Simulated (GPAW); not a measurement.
# EuCl2 (Fm-3m) in GPAW: single point with LDA+U

Aim: the single point of EuCl2 with LDA+U.

Program: GPAW 26.7.0. These are calculated values, not measurements. Logs are shortened: lines on timing, memory, paths and dates and some standing lists are left out, and cuts for length are marked. The log counts tension as positive stress, the text compression.

## 1. Starting point

It takes space group Fm-3m (No. 225, cubic). The conventional cell has a = 7.142 Å, b = 7.142 Å, c = 7.142 Å, α = 90.00°, β = 90.00°, γ = 90.00°. Eu (site symmetry m-3m) is surrounded by 8 Cl at 3.09 Å. Cl (site symmetry -43m) has 4 Eu at 3.09 Å as nearest neighbours.

The cell comes from a database or a generator and needn't be the stable form of this composition.

## 2. Single point, LDA+U, collinear spin, zero start

File run.py:

```python
from ase.dft.bandgap import bandgap
from ase.io import read, write
from ase.units import GPa
from gpaw import GPAW, PW

atoms = read('EuCl2.xyz')
atoms.set_initial_magnetic_moments([0.0, 0.0, 0.0])

calc = GPAW(mode=PW(800),
            xc='LDA',
            kpts={'size': (5, 5, 5), 'gamma': True},
            occupations={'name': 'methfessel-paxton', 'order': 0, 'width': 0.05},
            setups={'Eu': ':f,3.0'},
            spinpol=True,
            nbands=31,
            convergence={'density': 1e-05, 'energy': 1e-05},
            maxiter=150,
            txt='gpaw.txt')
atoms.calc = calc
energy = atoms.get_potential_energy()
forces = atoms.get_forces()
stress = atoms.get_stress()
calc.write('gs.gpw')
write('result.traj', atoms)
print(f'Energy: {energy:.6f} eV')
print('Forces (eV/A):')
print(forces.round(4))
print('Stress (GPa):', (stress / GPa).round(3))
print('Moments:', calc.get_magnetic_moments().round(3))
print('Fermi level:', round(calc.get_fermi_level(), 4), 'eV')
print(f'Gap: {bandgap(calc)[0]:.4f} eV, direct: {bandgap(calc, direct=True)[0]:.4f} eV')
```

File EuCl2.xyz:

```xyz
3
Lattice="0.0000000000 3.5711740900 3.5711740900 3.5711740900 0.0000000000 3.5711740900 3.5711740900 3.5711740900 0.0000000000" Properties=species:S:1:pos:R:3 pbc="T T T"
Eu     0.0000000000      0.0000000000      0.0000000000
Cl     1.7855870450      1.7855870450      1.7855870450
Cl     5.3567611350      5.3567611350      5.3567611350
```

Potentials or basis: the program's PAW data sets (release 1.2.1) made for this functional, pw.

Command:

```bash
OMP_NUM_THREADS=1 python run.py
```

gpaw.txt:

```text
__  _  _
 | _ |_)|_||  |
 |__||  | ||/\| - 26.7.0

Input parameters:
  mode=PW(ecut=800.0),
  convergence={'density': 1e-05, 'energy': 1e-05},
  kpts=MonkhorstPack(size=(5, 5, 5), gamma=True),
  maxiter=150,
  nbands=31,
  occupations=Occupations(name='methfessel-paxton', order=0, width=0.05),
  setups={'Eu': ':f,3.0'},
  spinpol=True,
  xc=XC(name='LDA')

Diagonalizing LCAO Hamiltonian
Converting LCAO to pw mode

                        Cl

             Cl

       Eu

Atoms  # Å, Bohr magnetons
|   | symbol |        x |        y |        z |    initial magnetic moments |
|---|--------|----------|----------|----------|-----------------------------|
| 0 |     Eu | 0.000000 | 0.000000 | 0.000000 | ( 0.0000,  0.0000,  0.0000) |
| 1 |     Cl | 1.785587 | 1.785587 | 1.785587 | ( 0.0000,  0.0000,  0.0000) |
| 2 |     Cl | 5.356761 | 5.356761 | 5.356761 | ( 0.0000,  0.0000,  0.0000) |

Unit cell  # Å
| periodic |        x |        y |        z |  lengths |    angles |
|----------|----------|----------|----------|----------|-----------|
|      yes | 0.000000 | 3.571174 | 3.571174 | 5.050403 | 60.000000 |
|      yes | 3.571174 | 0.000000 | 3.571174 | 5.050403 | 60.000000 |
|      yes | 3.571174 | 3.571174 | 0.000000 | 5.050403 | 60.000000 |

Number of symmetries: 48
Symmetry operations  # r_c * U_cc + t_c -> r_c
|    | kind |            matrix            |
|----|------|------------------------------|
|  0 |  σ   |  1, 0, 0,  1, 0,-1,  1,-1, 0 |
|  1 |  C2  |  1, 0, 0,  1,-1, 0,  1, 0,-1 |
|  2 |  E   |  1, 0, 0,  0, 1, 0,  0, 0, 1 |
|  3 |  σ   |  1, 0, 0,  0, 0, 1,  0, 1, 0 |
|  4 |  C4  |  1, 0,-1,  1, 0, 0,  1,-1, 0 |
|  5 |  S6  |  1, 0,-1,  1,-1, 0,  1, 0, 0 |
|  6 |  σ   |  1, 0,-1,  0, 1,-1,  0, 0,-1 |
|  7 |  C3  |  1, 0,-1,  0, 0,-1,  0, 1,-1 |
|  8 |  S6  |  1,-1, 0,  1, 0, 0,  1, 0,-1 |
|  9 |  C4  |  1,-1, 0,  1, 0,-1,  1, 0, 0 |
| 10 |  C3  |  1,-1, 0,  0,-1, 1,  0,-1, 0 |
| 11 |  σ   |  1,-1, 0,  0,-1, 0,  0,-1, 1 |
| 12 |  σ   |  0, 1, 0,  1, 0, 0,  0, 0, 1 |
| 13 |  C4  |  0, 1, 0,  0, 1,-1, -1, 1, 0 |
| 14 |  C3  |  0, 1, 0,  0, 0, 1,  1, 0, 0 |
| 15 |  S6  |  0, 1, 0, -1, 1, 0,  0, 1,-1 |
| 16 |  C2  |  0, 1,-1,  1, 0,-1,  0, 0,-1 |
| 17 |  σ   |  0, 1,-1,  0, 1, 0, -1, 1, 0 |
| 18 |  S4  |  0, 1,-1,  0, 0,-1,  1, 0,-1 |
| 19 |  C4  |  0, 1,-1, -1, 1, 0,  0, 1, 0 |
| 20 |  C3  |  0, 0, 1,  1, 0, 0,  0, 1, 0 |
| 21 |  σ   |  0, 0, 1,  0, 1, 0,  1, 0, 0 |
| 22 |  S6  |  0, 0, 1,  0,-1, 1, -1, 0, 1 |
| 23 |  C4  |  0, 0, 1, -1, 0, 1,  0,-1, 1 |
| 24 |  S4  |  0, 0,-1,  1, 0,-1,  0, 1,-1 |
| 25 |  C3  |  0, 0,-1,  0, 1,-1,  1, 0,-1 |
| 26 |  C2  |  0, 0,-1,  0,-1, 0, -1, 0, 0 |
| 27 |  S6  |  0, 0,-1, -1, 0, 0,  0,-1, 0 |
| 28 |  S4  |  0,-1, 1,  1,-1, 0,  0,-1, 0 |
| 29 |  C4  |  0,-1, 1,  0, 0, 1, -1, 0, 1 |
| 30 |  C2  |  0,-1, 1,  0,-1, 0,  1,-1, 0 |
| 31 |  σ   |  0,-1, 1, -1, 0, 1,  0, 0, 1 |
| 32 |  C3  |  0,-1, 0,  1,-1, 0,  0,-1, 1 |
| 33 |  S6  |  0,-1, 0,  0, 0,-1, -1, 0, 0 |
| 34 |  S4  |  0,-1, 0,  0,-1, 1,  1,-1, 0 |
| 35 |  C2  |  0,-1, 0, -1, 0, 0,  0, 0,-1 |
| 36 |  C2  | -1, 1, 0,  0, 1, 0,  0, 1,-1 |
| 37 |  S6  | -1, 1, 0,  0, 1,-1,  0, 1, 0 |
| 38 |  S4  | -1, 1, 0, -1, 0, 1, -1, 0, 0 |
| 39 |  C3  | -1, 1, 0, -1, 0, 0, -1, 0, 1 |
| 40 |  S6  | -1, 0, 1,  0, 0, 1,  0,-1, 1 |
| 41 |  C2  | -1, 0, 1,  0,-1, 1,  0, 0, 1 |
| 42 |  C3  | -1, 0, 1, -1, 1, 0, -1, 0, 0 |
| 43 |  S4  | -1, 0, 1, -1, 0, 0, -1, 1, 0 |
| 44 |  C2  | -1, 0, 0,  0, 0,-1,  0,-1, 0 |
| 45 |  i   | -1, 0, 0,  0,-1, 0,  0, 0,-1 |
| 46 |  σ   | -1, 0, 0, -1, 1, 0, -1, 0, 1 |
| 47 |  C2  | -1, 0, 0, -1, 0, 1, -1, 1, 0 |

BZ-sampling:
  Number of BZ points: 125
  Number of IBZ points: 10

  Monkhorst-Pack size: [5, 5, 5]
  Monkhorst-Pack shift: [0, 0, 0]

K-points  # in reciprocal-cell coordinates
|   |                                coordinates |     weight |
|---|--------------------------------------------|------------|
| 0 | (  0.00000000,   0.00000000,   0.00000000) | 0.00800000 |
| 1 | (  0.20000000,   0.20000000,   0.00000000) | 0.04800000 |
| 2 | (  0.20000000,   0.20000000,   0.20000000) | 0.06400000 |
| 3 | (  0.40000000,   0.20000000,  -0.20000000) | 0.19200000 |
| 4 | (  0.40000000,   0.20000000,   0.20000000) | 0.09600000 |
| 5 | (  0.40000000,   0.40000000,  -0.40000000) | 0.19200000 |
| 6 | (  0.40000000,   0.40000000,  -0.20000000) | 0.09600000 |
| 7 | (  0.40000000,   0.40000000,   0.00000000) | 0.04800000 |
| 8 | (  0.40000000,   0.40000000,   0.20000000) | 0.19200000 |
| 9 | (  0.40000000,   0.40000000,   0.40000000) | 0.06400000 |

Plane wave coefficients: 4697
Cutoff: 800.0 eV

Spin-components: 2 (collinear spins)
Bands:           31
Projectors:      18
Spin-degeneracy: 1
Datatype:        complex128

Parallelization:
  kpt:    1
  domain: 1
  band:   1

Density:
  Valence electrons: 31.0
  Components: 2
  Grid points: [35 35 35]
  Charge: 0.0  # |e|

Potential:
  Grid points: [35 35 35]

species:
  Eu:
    name:    Europium
    Z:       63.0
    valence: 17
    core:    46
    charge:  0.0  # [|e|]
    Hubbard: {U: 3.0,  # eV
              l: 3,
              scale: True}
    compensation charges:
      type: gauss
      rc: 0.35  # [Å]
      lmax: 2
    cutoffs:
      filter: 1.17  # [Å]
      core: 1.91  # [Å]
    projectors
    | kind |    occ | energy [eV] | rcut [Å] |
    |------|--------|-------------|----------|
    |   5s |  2.000 |     -44.795 |    1.164 |
    |   6s |  2.000 |      -3.765 |    1.164 |
    |   5p |  6.000 |     -23.876 |    1.164 |
    |   6p |  0.000 |      -1.244 |    1.164 |
    |   5d |  0.000 |      -1.713 |    1.164 |
    |   4f |  7.000 |      -2.913 |    1.164 |
    |    d |        |      25.499 |    1.164 |
    |    f |        |      24.299 |    1.164 |

    Using partial waves for Eu as LCAO basis

  Cl:
    name:    Chlorine
    Z:       17.0
    valence: 7
    core:    10
    charge:  0.0  # [|e|]
    compensation charges:
      type: gauss
      rc: 0.25  # [Å]
      lmax: 2
    cutoffs:
      filter: 1.40  # [Å]
      core: 1.49  # [Å]
    projectors
    | kind |    occ | energy [eV] | rcut [Å] |
    |------|--------|-------------|----------|
    |   3s |  2.000 |     -20.688 |    0.794 |
    |   3p |  5.000 |      -8.701 |    0.794 |
    |    s |        |       6.523 |    0.794 |
    |    p |        |      18.511 |    0.794 |
    |    d |        |       0.000 |    0.794 |

    Using partial waves for Cl as LCAO basis

Reference energy: -319918.190168  # eV

eigensolver:
  PPCG
  Converge bands: occupied
  niter=2

density mixing:
  MSR1-Mixer
  Pratt-step length: 0.05
  Maximum mixing coefficient: 0.75
  Old densities: 10
  SVD Regularization: 0.005
  Good broyden scale: 1.0
  Trust region scale: 1.0
  Backstep threshold: 4.0
  History deletion threshold: 6.0
  Fourier metric: weight=20.0, sigma=0.015

occupation numbers:
  Methfessel-Paxton:
    width: 0.0500  # eV
    order: 0

poisson solver:
  ecut: 6400.0  # eV

xc functional:
  name: None

convergence criteria:
- Maximum integral of absolute [dens]ity change: 1e-05 electrons / valence electron
- Maximum [total energy] change in last 3 cyles: 1e-05 eV / valence electron
- Maximum integral of absolute [eigenst]ate change: 4e-08 eV^2 / valence electron
maximum number of iterations: 150

SCF iterations
|iter     | |      energy | eigst |  dens |  magmom |
|---------|-|-------------|-------|-------|---------|
|iter:   1| |  -10.178346 | +0.27 |       |  +0.0000|
|iter:   2| |   -8.818027 | -1.06 | -0.86 |  +0.0000|
|iter:   3| |   -8.831159 | -2.79 | -1.37 |  +0.0000|
|iter:   4| |   -9.224788 | -2.13 | -1.39 |  +0.0000|
|iter:   5| |  -10.066749 | -2.48 | -1.56 |  +0.0000|
|iter:   6| |  -10.308453 | -1.90 | -1.54 |  +0.0000|
|iter:   7| |  -10.686415 | -2.13 | -1.89 |  +0.0000|
|iter:   8| |  -10.783251 | -3.62 | -1.99 |  +0.0000|
|iter:   9| |  -10.790441 | -3.39 | -2.10 |  +0.0000|
|iter:  10| |  -10.790753 | -4.18 | -2.51 |  +0.0000|
|iter:  11| |  -10.791202 | -5.15 | -2.80 |  +0.0000|
|iter:  12| |  -10.792025 | -5.01 | -3.05 |  +0.0000|
|iter:  13| |  -10.791922 | -6.39 | -3.80 |  +0.0000|
|iter:  14| |  -10.791942c| -7.86c| -4.61 |  +0.0000|
|iter:  15| |  -10.791939c| -8.10c| -4.71 |  +0.0000|
|iter:  16| |  -10.791936c| -8.39c| -5.09c|  +0.0000|

Converged in 16 steps
Energy contributions relative to reference atoms: (reference = -319918.190168)

Energy contributions:
  Kinetic:         -12.218706
  Coulomb:          11.046140
  Zero:              0.296790
  External:          0.000000
  Xc:               -9.903652
  Entropy:          -0.025016
  Spinorbit:         0.000000
  ----------------------------
  Free energy:     -10.804444
  Extrapolated:    -10.791936

dipole moment: (-39.456902, -39.456902, -39.456902)  # |e|*Ang

Total magnetic moment: (0.000000, 0.000000, 0.000000)

Local magnetic moments
|        x |        y |        z |
|----------|----------|----------|
| 0.000000 | 0.000000 | 0.000000 |  # Eu   0
| 0.000000 | 0.000000 | 0.000000 |  # Cl   1
| 0.000000 | 0.000000 | 0.000000 |  # Cl   2

Fermi level: 6.433
Eigenvalues  # (at kpt = [0.000, 0.000, 0.000])
| band index |      eig [eV] | occ [0-1] |      eig [eV] | occ [0-1] |
|------------|---------------|-----------|---------------|-----------|
|          0 |       -35.690 |     1.000 |       -35.690 |     1.000 |
|        ... |               |           |               |           |
|          8 |        -0.433 |     1.000 |        -0.433 |     1.000 |
|          9 |         1.241 |     1.000 |         1.241 |     1.000 |
|         10 |         1.241 |     1.000 |         1.241 |     1.000 |
|         11 |         1.241 |     1.000 |         1.241 |     1.000 |
|         12 |         5.068 |     1.000 |         5.068 |     1.000 |
|         13 |         5.068 |     1.000 |         5.068 |     1.000 |
[... 8 lines left out ...]
|         22 |         9.995 |     0.000 |         9.995 |     0.000 |
|         23 |         9.995 |     0.000 |         9.995 |     0.000 |
|        ... |               |           |               |           |
|         30 |        14.799 |     0.000 |        14.799 |     0.000 |

No gap
No difference between direct/indirect transitions

Forces  # eV/Ang
|        x |       y |        z |
|----------|---------|----------|
| -0.00000 | 0.00000 | -0.00000 |  # Eu   0
|  0.00000 | 0.00000 |  0.00000 |  # Cl   1
| -0.00000 | 0.00000 | -0.00000 |  # Cl   2

Stress tensor  # eV/Ang^3
|         x |         y |         z |
|-----------|-----------|-----------|
|  0.044349 |  0.000000 | -0.000000 |
|  0.000000 |  0.044349 | -0.000000 |
| -0.000000 | -0.000000 |  0.044349 |

# Writing to gs.gpw (mode='')
```

Run time: 2.2 min. Hardware: 1 thread of Arm Neoverse V1, shared host; peak memory 0.3 GiB.

Results:

| Item | Value |
| --- | --- |
| Free energy | -10.8044 eV |
| Pressure | -7.1 GPa |
| Band gap on the k mesh | none (metal or under the smearing width) |
| Net moment | 0.00 μB per cell |

Caveat: one-centre terms of the f shell are cut off; the run has no moments, though such compounds are often magnetic; a magnetic state may lie lower; spin-orbit coupling is left out, which moves the levels of the heavy elements.
